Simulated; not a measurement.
# Sb3As: candidate structures

Which of 2 starting structures gives the lowest energy for Sb3As? Each is relaxed alike.

Computed with an electronic-structure code (DFT PBE, scalar-relativistic, plane waves, PAW, unless a step's input says otherwise).

## 1. The structure to begin with

Symmetry: Pm-3m, No. 221, cubic system. The conventional cell has a = 4.673 Å, b = 4.673 Å, c = 4.673 Å, α = 90.00°, β = 90.00°, γ = 90.00°. Sb (site symmetry 4/mmm) is surrounded by 8 Sb at 3.30 Å and 4 As at 3.30 Å. As (site symmetry m-3m) has 12 Sb at 3.30 Å as nearest neighbours.

Structure file:

```cif
data_structure
_symmetry_space_group_name_H-M 'Pm-3m'
_symmetry_Int_Tables_number 221
_cell_length_a 4.6728
_cell_length_b 4.6728
_cell_length_c 4.6728
_cell_angle_alpha 90.000
_cell_angle_beta 90.000
_cell_angle_gamma 90.000
_cell_volume 102.03
loop_
_atom_site_label
_atom_site_type_symbol
_atom_site_symmetry_multiplicity
_atom_site_Wyckoff_symbol
_atom_site_fract_x
_atom_site_fract_y
_atom_site_fract_z
_atom_site_occupancy
Sb1 Sb 3 c 0.00000 0.50000 0.50000 1
As1 As 1 a 0.00000 0.00000 0.00000 1
```

This is candidate A: Cu3Au (L1_2) type (Pm-3m, No. 221).

## 2. Probe: one point at the start (candidate A)

Input file input.yaml:

```yaml
crystal:
  lattice:
    - [4.6728333882, 0.0, 0.0]
    - [0.0, 4.6728333882, 0.0]
    - [0.0, 0.0, 4.6728333882]
  atoms:
    - { symbol: Sb, position: [0.0, 0.5, 0.5] }
    - { symbol: Sb, position: [0.5, 0.0, 0.5] }
    - { symbol: Sb, position: [0.5, 0.5, 0.0] }
    - { symbol: As, position: [0.0, 0.0, 0.0] }
basis:
  ecutwfc: 420
kpoints:
  mp_grid: { grid: [4, 4, 4] }
hamiltonian:
  xc: pbe
scf:
  occupations: { method: gaussian, width: 0.1 }
  lower_state_search: "off"
output:
  forces: true
  stress: true
  eigenvalues: true
```

Run with:

```
> dft run input.yaml --threads 1 --pin off --max-ram 2560MiB --backend cpu --events-out ev --progress --plain --runs-dir out
```

Standard output, shortened:

```text
Warning: RAYON_NUM_THREADS=1 ignored (pool sized by the plan → 1); use --threads N
[...]
Pseudopotentials: kind: paw
Pseudopotential: Sb, paw, valence charge 15, recommended cutoff 420 eV (normal), Sb.paw
Pseudopotential: As, paw, valence charge 15, recommended cutoff 420 eV (normal), As.paw
Functional definition: PBE
[...]
Crystal: 4 atoms, lattice volume = 102.033 Å³
Basis set: ecut = 420 eV, 1935 PW (Γ), exchange–correlation on 64×64×64 points (8 copies of the dense FFT grid, shifted against one another)
Bands: 36, of which v1, the nominal top of the filled ones, is band 30 counted from 1 (29 counted from 0)
Symmetry: 48 space group operations
Space group: Pm-3m (ITA 221), of the structure as read, at distance tolerance 4.7e-5 Å
[...]
SCF converged after 7 iterations
Free energy (F): -24308.084119 eV
[...]
E sigma→0 (E₀):  -24308.079104 eV
Entropy (-TS):   -0.010032 eV (-2.508 meV/atom)
Fermi energy:    11.429881 eV
[...]
--- Forces (eV/Å), atoms counted from 1 ---
  atom   1  Sb     0.00000000     0.00000000    -0.00000000
  atom   2  Sb    -0.00000000    -0.00000000    -0.00000000
  atom   3  Sb     0.00000000     0.00000000     0.00000000
  atom   4  As    -0.00000000     0.00000000    -0.00000000
[...]
--- Stress (GPa, compression-positive) ---
        0.533323       0.000000       0.000000
        0.000000       0.533323       0.000000
        0.000000       0.000000       0.533323
  P = ⅓ Tr σ = 0.5333 GPa (5.333 kbar)
--- Band table (eV; the first three rows and the last of 10) ---
[...]
```

Run time: 1.4 s. Hardware: 1 thread of Intel Xeon 6975P-C (Granite Rapids), shared host; peak memory 0.41 GiB.

From the probe: pressure 0.5 GPa, largest force 0.00 eV/Å, gap on this mesh none (metal). The gap decides the next run's mesh: 10×10×10 points.

## 3. The relaxation (candidate A)

Edit input.yaml of step 2 so:

```diff
@@ -13,3 +13,3 @@
 kpoints:
-  mp_grid: { grid: [4, 4, 4] }
+  mp_grid: { grid: [10, 10, 10] }
 hamiltonian:
@@ -18,3 +18,2 @@
   occupations: { method: gaussian, width: 0.1 }
-  lower_state_search: "off"
 output:
@@ -23 +22,10 @@
   eigenvalues: true
+  write_density: true
+  write_potential: true
+  elf: true
+  volumetric_format: npy
+relax:
+  adjacent_minimum: "off"
+  f_tol: 0.01
+  max_steps: 80
+  cell: { stress_tol: 0.05 }
```

Run with:

```
> dft run input.yaml --threads 1 --pin off --max-ram 2560MiB --backend cpu --events-out ev --progress --plain --runs-dir out
```

Standard output:

```text
Warning: RAYON_NUM_THREADS=1 ignored (pool sized by the plan → 1); use --threads N
Engine: dft, x86_64-unknown-linux-gnu
Pseudopotentials: kind: paw
Pseudopotential: Sb, paw, valence charge 15, recommended cutoff 420 eV (normal), Sb.paw
Pseudopotential: As, paw, valence charge 15, recommended cutoff 420 eV (normal), As.paw
Functional definition: PBE
  parameter kappa = 0.804
  parameter beta = 0.06672455060314922
  exchange = pbe_x(kappa = kappa, mu = beta*pi^2/3)
  correlation = pbe_c(beta = beta)
Crystal: 4 atoms, lattice volume = 102.033 Å³
Basis set: ecut = 420 eV, 1935 PW (Γ), exchange–correlation on 64×64×64 points (8 copies of the dense FFT grid, shifted against one another)
Bands: 36, of which v1, the nominal top of the filled ones, is band 30 counted from 1 (29 counted from 0)
Symmetry: 48 space group operations
Space group: Pm-3m (ITA 221), of the structure as read, at distance tolerance 4.7e-5 Å
k-points: 56 of 1000
Non-local potential: Sb, projectors of the file, l = 0: 2, l = 1: 2, l = 2: 2, l = 3: 2
Non-local potential: As, projectors of the file, l = 0: 2, l = 1: 2, l = 2: 3, l = 3: 1
PAW form: soft (Blöchl's): semilocal exchange-correlation on the pseudo side does not see the compensation charge
PAW one-centre angular grid: Sb, 590 points (default); XC on 64 Gauss nodes
PAW one-centre angular grid: As, 590 points (default); XC on 64 Gauss nodes
Initial density: superposition of atomic densities (neutral atoms: chi_scale 0, normalization atom), corrected by the library's trained network
Initial wavefunctions: pseudopotential atomic-orbital guess
Functional: x = pbe(κ = 0.804, μ = 0.2195149727645171), c = pbe(β = 0.06672455060314922)
SCF iter   1: F=—  HF=-24308.047271 eV  |F-HF|=—  |Δ(HF+E_count)|=         —  Δρ=1.04e-3  dr2=8.64e-4  ethr=1.77e-3  ⟨swp⟩=6.7  Hψ=8087  notcnv=0
preconditioner: auto → Kerker (q_TF=auto, 2.497 Å⁻¹)  [metal: Δε(μ)=0.032 eV  Ē_g=7.585 eV  σ=0.100 eV  W_gap=0.17  n_scr=26 (ndim 8)  ℏωp=16.4 eV  f_vac=0.000  D(μ)=2.17/eV (n_scr^D=18)]
SCF iter   2: F=—  HF=-24308.045270 eV  |F-HF|=—  |Δ(HF+E_count)|=   2.00e-3  Δρ=6.83e-4  dr2=3.96e-4  ethr=1.44e-6  ⟨swp⟩=2.1  Hψ=3921  notcnv=0
SCF iter   3: F=—  HF=-24308.045352 eV  |F-HF|=—  |Δ(HF+E_count)|=   8.24e-5  Δρ=3.97e-4  dr2=1.62e-4  ethr=6.59e-7  ⟨swp⟩=1.5  Hψ=2241  notcnv=0
SCF iter   4: F=—  HF=-24308.045400 eV  |F-HF|=—  |Δ(HF+E_count)|=   4.78e-5  Δρ=1.02e-4  dr2=6.70e-6  ethr=2.70e-7  ⟨swp⟩=2.5  Hψ=3137  notcnv=0
SCF iter   5: F=—  HF=-24308.045398 eV  |F-HF|=—  |Δ(HF+E_count)|=   2.57e-6  Δρ=3.58e-5  dr2=1.02e-6  ethr=1.12e-8  ⟨swp⟩=2.0  Hψ=3625  notcnv=0
SCF iter   6: F=—  HF=-24308.045397 eV  |F-HF|=—  |Δ(HF+E_count)|=   7.82e-7  Δρ=1.33e-5  dr2=1.38e-7  ethr=1.70e-9  ⟨swp⟩=2.0  Hψ=3617  notcnv=0
SCF iter   7: F=-24308.045397 eV  HF=-24308.045397 eV  |F-HF|=2.33e-9  |Δ(HF+E_count)|=   2.68e-9  Δρ=3.52e-6  dr2=7.59e-9  ethr=1.67e-10  ⟨swp⟩=10.6  Hψ=13016  notcnv=0
SCF 1 converged in 7 iterations: F = -24308.045397 eV  dr2 = 7.59e-9
relax step   1: F+E_penalty+E_count = -24308.04539691 eV  Δ(F+E_penalty+E_count) = +0.000e0 eV  max|allowed force component| = 4.072e-29 eV/Å  Δτ_max = 0.0000 Å  P = -0.117 GPa  Ω = 102.033 Å³  (7 SCF iters, dr2 threshold 1.00e-7 eV, accepted)
Crystal: 4 atoms, lattice volume = 101.734 Å³
Initial density: handed on by an earlier stage of this run
Initial wavefunctions: those handed on with the density
iter 1 solved again at ethr=1.01e-8 eV; its pass at ethr=3.10e-3 eV (dr2=6.05e-6 eV) is discarded
SCF iter   1: F=—  HF=-24308.045508 eV  |F-HF|=—  |Δ(HF+E_count)|=         —  Δρ=2.29e-5  dr2=5.33e-7  ethr=1.01e-8  ⟨swp⟩=3.0  Hψ=10003  notcnv=0
preconditioner: auto → Kerker (q_TF=auto, 2.498 Å⁻¹)  [metal: Δε(μ)=0.031 eV  Ē_g=7.601 eV  σ=0.100 eV  W_gap=0.17  n_scr=26 (ndim 8)  ℏωp=16.5 eV  f_vac=0.000  D(μ)=2.17/eV (n_scr^D=18)]
SCF iter   2: F=—  HF=-24308.045506 eV  |F-HF|=—  |Δ(HF+E_count)|=   1.91e-6  Δρ=1.49e-5  dr2=2.61e-7  ethr=8.89e-10  ⟨swp⟩=2.0  Hψ=2648  notcnv=0
SCF iter   3: F=—  HF=-24308.045506 eV  |F-HF|=—  |Δ(HF+E_count)|=   7.88e-8  Δρ=4.82e-6  dr2=3.75e-8  ethr=4.34e-10  ⟨swp⟩=2.0  Hψ=2971  notcnv=0
SCF iter   4: F=-24308.045506 eV  HF=-24308.045506 eV  |F-HF|=5.97e-10  |Δ(HF+E_count)|=   8.10e-9  Δρ=1.88e-6  dr2=5.65e-9  ethr=5.68e-11  ⟨swp⟩=7.7  Hψ=11010  notcnv=0
SCF 2 converged in 4 iterations: F = -24308.045506 eV  dr2 = 5.65e-9
relax step   2: F+E_penalty+E_count = -24308.04550639 eV  Δ(F+E_penalty+E_count) = -1.095e-4 eV  max|allowed force component| = 2.623e-29 eV/Å  Δτ_max = 0.0000 Å  P = +0.070 GPa  Ω = 101.734 Å³  energy of the carried Pulay correction = +6.495e-5 eV  (4 SCF iters, dr2 threshold 3.41e-8 eV, accepted)
Crystal: 4 atoms, lattice volume = 101.845 Å³
iter 1 solved again at ethr=1.28e-9 eV; its pass at ethr=3.10e-3 eV (dr2=7.68e-7 eV) is discarded
SCF iter   1: F=—  HF=-24308.045508 eV  |F-HF|=—  |Δ(HF+E_count)|=         —  Δρ=8.66e-6  dr2=5.63e-8  ethr=1.28e-9  ⟨swp⟩=3.0  Hψ=10029  notcnv=0
preconditioner: auto → Kerker (q_TF=auto, 2.498 Å⁻¹)  [metal: Δε(μ)=0.031 eV  Ē_g=7.595 eV  σ=0.100 eV  W_gap=0.17  n_scr=26 (ndim 8)  ℏωp=16.5 eV  f_vac=0.000  D(μ)=2.17/eV (n_scr^D=18)]
SCF iter   2: F=—  HF=-24308.045506 eV  |F-HF|=—  |Δ(HF+E_count)|=   2.16e-6  Δρ=5.41e-6  dr2=2.44e-8  ethr=9.39e-11  ⟨swp⟩=2.0  Hψ=3693  notcnv=0
SCF iter   3: F=-24308.045506 eV  HF=-24308.045506 eV  |F-HF|=2.45e-9  |Δ(HF+E_count)|=   1.39e-8  Δρ=1.52e-6  dr2=3.21e-9  ethr=2.01e-11  ⟨swp⟩=7.3  Hψ=10275  notcnv=0
SCF 3 converged in 3 iterations: F = -24308.045506 eV  dr2 = 3.21e-9
relax step   3: F+E_penalty+E_count = -24308.04550626 eV  Δ(F+E_penalty+E_count) = +1.235e-7 eV  max|allowed force component| = 7.839e-30 eV/Å  Δτ_max = 0.0000 Å  P = -0.000 GPa  Ω = 101.845 Å³  energy of the carried Pulay correction = +4.073e-5 eV  (3 SCF iters, dr2 threshold 1.21e-8 eV, accepted)
Initial wavefunctions: pseudopotential atomic-orbital guess (no wavefunctions were taken with the density)
iter 1 solved again at ethr=2.44e-7 eV; its pass at ethr=3.10e-3 eV (dr2=1.47e-4 eV) is discarded
SCF iter   1: F=—  HF=-24308.045473 eV  |F-HF|=—  |Δ(HF+E_count)|=         —  Δρ=2.27e-6  dr2=3.70e-9  ethr=2.44e-7  ⟨swp⟩=3.0  Hψ=12806  notcnv=0
eigensolver tolerance schedule: the retry pair's looser diagonalisation over-reported the residual by 39627.66 of it (diagonalisation noise at an unbounded share of the residual, at the tolerance the schedule requests for it); recorded, not acted on — ethr = c·dr2/N_el stays at c = 1.0e-1
SCF iter   2: F=—  HF=-24308.045469 eV  |F-HF|=—  |Δ(HF+E_count)|=   4.01e-6  Δρ=1.41e-6  dr2=1.67e-9  ethr=6.16e-12  ⟨swp⟩=3.4  Hψ=5183  notcnv=0
SCF iter   3: F=—  HF=-24308.045469 eV  |F-HF|=—  |Δ(HF+E_count)|=  2.18e-10  Δρ=8.81e-7  dr2=8.51e-10  ethr=2.78e-12  ⟨swp⟩=2.0  Hψ=2282  notcnv=0
SCF iter   4: F=—  HF=-24308.045469 eV  |F-HF|=—  |Δ(HF+E_count)|=  9.46e-11  Δρ=3.70e-7  dr2=1.40e-10  ethr=1.42e-12  ⟨swp⟩=1.2  Hψ=2025  notcnv=0
SCF iter   5: F=-24308.045469 eV  HF=-24308.045469 eV  |F-HF|=7.28e-12  |Δ(HF+E_count)|=  4.37e-11  Δρ=1.29e-7  dr2=1.16e-11  ethr=1.00e-12  ⟨swp⟩=5.1  Hψ=8730  notcnv=0
SCF 4 converged in 5 iterations: F = -24308.045469 eV  dr2 = 1.16e-11
relax step   4: F+E_penalty+E_count = -24308.04546891 eV  Δ(F+E_penalty+E_count) = +3.736e-5 eV  max|allowed force component| = 9.023e-30 eV/Å  Δτ_max = 0.0000 Å  P = -0.000 GPa  Ω = 101.845 Å³  stress off target by 6.41e-5 GPa  SCF on the basis re-selected at this cell (its energy is not comparable with the rows above)  (5 SCF iters)
basis re-selected at this cell: Δ(F+E_penalty+E_count) = +3.736e-5 eV, ΔP = +0.000 GPa vs the last step (what re-selecting the basis moved, of the pressure what is left beyond the Pulay correction that the steps carried, after the strain that the cell walked since its last selection, with what the two solves' SCF thresholds leave and, on support functions, any second-order correction that the steps lacked; it is no measure of the basis error at this ecutwfc). This SCF's stress stands 6.41e-5 GPa from its target on what of the cell is left free (relax.cell.stress_tol is 5.00e-2 GPa) and its largest allowed force component is 9.02e-30 eV/Å (relax.f_tol is 1.00e-2 eV/Å): within both
SCF converged after 5 iterations
Free energy (F): -24308.045469 eV
Harris-Foulkes:  -24308.045469 eV  (|F-HF|=7.28e-12)
Internal energy: -24308.034630 eV  (E = F + TS)
E sigma→0 (E₀):  -24308.040049 eV
Entropy (-TS):   -0.010839 eV (-2.710 meV/atom)
Fermi energy:    11.510655 eV
--- Per-component energies (eV) ---
  E_band       = -659.154408
  E_kinetic    = 720.378605
  E_local      = -5875.380894  (includes V_loc(G=0)·N_el)
  E_nonlocal   = 412.750643
  E_hartree    = 2846.916826
  E_xc         = -494.271337
  E_vxc        = -367.439083  (∫ρ·V_xc dr)
  E_paw        = -15556.674398  (= ΣΔE_a)
  E_vpaw       = -1243.297406  (= ΣTr[D̂ρ^β])
  E_aug_tail   = 0.000003  (compensation charges beyond the density's cutoff)
  E_ewald      = -6361.754077
  E_smearing   = -0.010839  (= −TS)
  E_closure    = -0.000000  (closes the sum)
  Σ components = -24308.045469   (vs F -24308.045469, Δ=0.00e0)
--- Forces (eV/Å), atoms counted from 1 ---
  atom   1  Sb     0.00000000     0.00000000     0.00000000
  atom   2  Sb    -0.00000000     0.00000000    -0.00000000
  atom   3  Sb    -0.00000000     0.00000000    -0.00000000
  atom   4  As    -0.00000000     0.00000000     0.00000000
  max |Σ_I F_I| component: 8.94e-30 eV/Å
--- Stress (GPa, compression-positive) ---
       -0.000064       0.000000      -0.000000
        0.000000      -0.000064      -0.000000
       -0.000000      -0.000000      -0.000064
  P = ⅓ Tr σ = -0.0001 GPa (-0.001 kbar)
--- Band table (eV; the first three rows and the last of 56) ---
  k-point 0: bands = ["-24.4638", "-24.4638", "-24.4638", "-24.4635", "-24.4635", "-17.9145", "-17.9145", "-17.9145", "-17.8889", "-17.8819", "-17.8819", "-17.8478", "-17.8478", "-17.8478", "-17.8128", "-17.8128", "-17.8105", "-17.7793", "-17.7793", "-17.7793", "-1.7562", "2.6328", "4.1237", "4.1237", "6.5689", "6.5689", "6.5689", "11.5866", "11.5866", "11.5866", "12.2133", "12.2133", "12.2133", "15.3177", "16.1501", "16.1501"]
  k-point 1: bands = ["-24.4638", "-24.4638", "-24.4638", "-24.4635", "-24.4635", "-17.9141", "-17.9114", "-17.9114", "-17.8872", "-17.8818", "-17.8804", "-17.8482", "-17.8478", "-17.8478", "-17.8144", "-17.8128", "-17.8120", "-17.7826", "-17.7826", "-17.7793", "-1.6902", "2.5215", "3.7997", "4.1467", "6.6423", "6.6423", "7.1125", "11.3418", "11.4071", "11.4071", "11.9162", "12.1207", "12.1207", "15.6165", "16.2904", "16.4729"]
  k-point 2: bands = ["-24.4638", "-24.4638", "-24.4638", "-24.4635", "-24.4634", "-17.9131", "-17.9025", "-17.9025", "-17.8824", "-17.8813", "-17.8758", "-17.8492", "-17.8479", "-17.8479", "-17.8188", "-17.8162", "-17.8127", "-17.7920", "-17.7920", "-17.7793", "-1.4929", "2.0690", "3.4346", "4.2088", "6.8617", "6.8617", "8.2431", "10.7534", "10.7534", "10.8303", "11.3085", "12.2191", "12.2191", "15.6822", "15.8648", "15.8648"]
  k-point 55: bands = ["-24.4639", "-24.4639", "-24.4639", "-24.4633", "-24.4633", "-17.8891", "-17.8891", "-17.8891", "-17.8826", "-17.8775", "-17.8775", "-17.8775", "-17.8387", "-17.8387", "-17.8194", "-17.8194", "-17.8194", "-17.7973", "-17.7973", "-17.7973", "1.0756", "2.3422", "2.3422", "2.3422", "5.4179", "5.7370", "5.7370", "5.7370", "14.2780", "14.2780", "14.2780", "15.4705", "15.4705", "15.7259", "15.7259", "15.7259"]
--- Relaxed structure (3 steps of the walk, 3 accepted, 1 SCFs on fresh bases) ---
  F+E_penalty+E_count = -24308.04546891 eV   max|allowed force component| = 9.023e-30 eV/Å   (the final SCF, on the basis selected at the relaxed cell)
  cell:  # Å, volume = 101.8453 Å³
    - [4.669965930467699, -3.2098832406453934e-35, -1.6049416203226967e-35]
    - [-3.2098832406453934e-35, 4.669965930467699, 0.0]
    - [-1.6049416203226967e-35, 0.0, 4.669965930467699]
  atoms:
    - { symbol: Sb, position: [1.506734847430339e-40, 0.5, 0.5] }
    - { symbol: Sb, position: [0.5, 5.895919243889734e-41, 0.5] }
    - { symbol: Sb, position: [0.5, 0.5, -1.310204146415923e-41] }
    - { symbol: As, position: [-3.7340824878950885e-40, -1.7687759606050491e-40, -1.3102057082924733e-41] }
```

It took 24 s on 1 thread of Intel Xeon 6975P-C (Granite Rapids), shared host; peak memory 0.52 GiB.

Step by step:

```csv
step,energy from step 1 (eV/cell),largest force component (eV/Å),pressure (GPa),volume (Å³)
1,0.0000,0.0000,-0.12,102.03
2,-0.0001,0.0000,0.07,101.73
3,-0.0001,0.0000,0.00,101.85
4,-0.0001,0.0000,0.00,101.85
```

Step 1 is the start. Step 4 repeats the geometry before it on a plane-wave basis chosen anew for that cell, so its energy need not be comparable with the rows above.

|  | before | after | change |
| --- | --- | --- | --- |
| a (Å) | 4.673 | 4.670 | -0.1 % |
| b (Å) | 4.673 | 4.670 | -0.1 % |
| c (Å) | 4.673 | 4.670 | -0.1 % |
| volume (Å³/atom) | 25.51 | 25.46 | -0.2 % |
| shortest distance (Å) | 3.304 | 3.302 | -0.1 % |
| space group (0.01 Å) | Pm-3m | Pm-3m | same |

Forces and stress were held to the start's 48 operations: a distortion of lower symmetry was not tested.

Density in a lattice plane of the grid's cell (edges 4.67 and 4.67 Å, at 0.000 of the third edge), which holds Sb and As.

Ten even steps from '0' (0.05 e/Å³) to '9' (33.81 e/Å³):
```
652000000000000000000025
210000000000000000000001
000000000000000000000000
000000000000000000000000
000000000000000000000000
000000000000000000000000
000000000000000000000000
000000000001210000000000
000000000023432000000000
000000000125652100000000
000000000023432000000000
000000000001210000000000
000000000000000000000000
000000000000000000000000
000000000000000000000000
000000000000000000000000
000000000000000000000000
210000000000000000000001
652000000000000000000025
973100000000000000000137
```
Columns run along the first of these edges and rows up along the second, over one cell in 24 and 20 even steps from the bottom left corner. Atoms in the plane (fractional): Sb at (0.50, 0.50), As at (1.00, 1.00).

ELF in the same plane.

Values, 12 rows by 12 columns:
```
0.29 0.48 0.66 0.55 0.23 0.12 0.11 0.12 0.23 0.55 0.66 0.48
0.65 0.66 0.60 0.39 0.23 0.25 0.29 0.25 0.23 0.39 0.60 0.66
0.59 0.55 0.39 0.28 0.38 0.42 0.41 0.42 0.38 0.28 0.39 0.55
0.26 0.23 0.23 0.38 0.39 0.36 0.32 0.36 0.39 0.38 0.23 0.23
0.10 0.12 0.25 0.42 0.36 0.10 0.01 0.10 0.36 0.42 0.25 0.12
0.07 0.11 0.29 0.41 0.32 0.01 0.00 0.01 0.32 0.41 0.29 0.11
0.10 0.12 0.25 0.42 0.36 0.10 0.01 0.10 0.36 0.42 0.25 0.12
0.26 0.23 0.23 0.38 0.39 0.36 0.32 0.36 0.39 0.38 0.23 0.23
0.59 0.55 0.39 0.28 0.38 0.42 0.41 0.42 0.38 0.28 0.39 0.55
0.65 0.66 0.60 0.39 0.23 0.25 0.29 0.25 0.23 0.39 0.60 0.66
0.29 0.48 0.66 0.55 0.23 0.12 0.11 0.12 0.23 0.55 0.66 0.48
0.49 0.29 0.65 0.59 0.26 0.10 0.07 0.10 0.26 0.59 0.65 0.29
```
Columns run along the first of these edges and rows up along the second, over one cell in 12 and 12 even steps from the bottom left corner. Atoms in the plane (fractional): Sb at (0.50, 0.50), As at (1.00, 1.00).

Both are smooth fields of the valence electrons: close to the nuclei they are not physical.

Maxima of ELF outside the ion cores: 0.66 in the shell around As, 0.8 Å from As.

## 4. Variant: ecutwfc 18.4 Ry, occupations.method tetrahedron, width left out

Input file input.yaml:

```yaml
crystal:
  lattice:
    - [4.6699659305, 0.0, 0.0]
    - [0.0, 4.6699659305, 0.0]
    - [0.0, 0.0, 4.6699659305]
  atoms:
    - { symbol: Sb, position: [0.0, 0.5, 0.5] }
    - { symbol: Sb, position: [0.5, 0.0, 0.5] }
    - { symbol: Sb, position: [0.5, 0.5, 0.0] }
    - { symbol: As, position: [0.0, 0.0, 0.0] }
basis:
  ecutwfc: "18.4 Ry"
kpoints:
  mp_grid: { grid: [10, 10, 10] }
hamiltonian:
  xc: pbe
scf:
  occupations: { method: tetrahedron }
output:
  forces: true
  eigenvalues: true
  stress: true
```

Run with:

```
> dft run input.yaml --threads 1 --pin off --max-ram 2560MiB --backend cpu --events-out ev --progress --plain --runs-dir out
```

Standard output, shortened:

```text
Warning: output.forces, output.stress, relax.cell or npt_langevin: where a Kohn–Sham band that disperses or a degenerate level is filled in part under the method tetrahedron, the forces or the stress that this run publishes need not agree with its energy (scf.occupations.method in the [...]
Warning: basis.ecutwfc = 250.34475346308957 eV is below the records' recommended 420 eV, and the density's cutoff is lower with it unless basis.ecutrho_ratio is high enough to keep the records' density cutoff: compare with a run at a higher cutoff
Warning: RAYON_NUM_THREADS=1 ignored (pool sized by the plan → 1); use --threads N
[...]
Pseudopotentials: kind: paw
[...]
Free energy (F): -24304.173533 eV
[...]
E sigma→0 (E₀):  -24304.173533 eV
Entropy (-TS):   0.000006 eV (0.002 meV/atom)
Fermi energy:    11.543714 eV
[...]
--- Forces (eV/Å), atoms counted from 1 ---
  atom   1  Sb     0.00000000    -0.00000000    -0.00000000
  atom   2  Sb     0.00000000    -0.00000000    -0.00000000
  atom   3  Sb     0.00000000     0.00000000     0.00000000
  atom   4  As    -0.00000000     0.00000000     0.00000000
[...]
--- Stress (GPa, compression-positive) ---
       -0.544149       0.000000       0.000000
        0.000000      -0.544149       0.000000
        0.000000       0.000000      -0.544149
  P = ⅓ Tr σ = -0.5441 GPa (-5.441 kbar)
--- Band table (eV; the first three rows and the last of 56) ---
[...]
```

Run time: 2.7 s. Hardware: 1 thread of Intel Xeon 6975P-C (Granite Rapids), shared host; peak memory 0.39 GiB.

| run | ending | energy change | pressure (GPa) | gap (eV) | force (eV/Å) | cycles | time |
| --- | --- | --- | --- | --- | --- | --- | --- |
| step 3 | converged | 0 | 0.0 | 0.00 | 0.00 | - | 24 s |
| variant | converged | +966.6 meV/atom (σ→0) | -0.5 | 0.00 | 0.00 | 7 | 2.7 s |

Changing the cutoff and smearing moves the energy by +966.6 meV/atom (σ→0 values), and the pressure goes from 0.0 to -0.5 GPa. More than one kind of setting changed, and this run alone doesn't tell their shares apart. The log warns that the cutoff is under what these potentials recommend, so the shift holds truncation error. These settings are too coarse to quote as the system's properties.

[end of part 1 of 3]
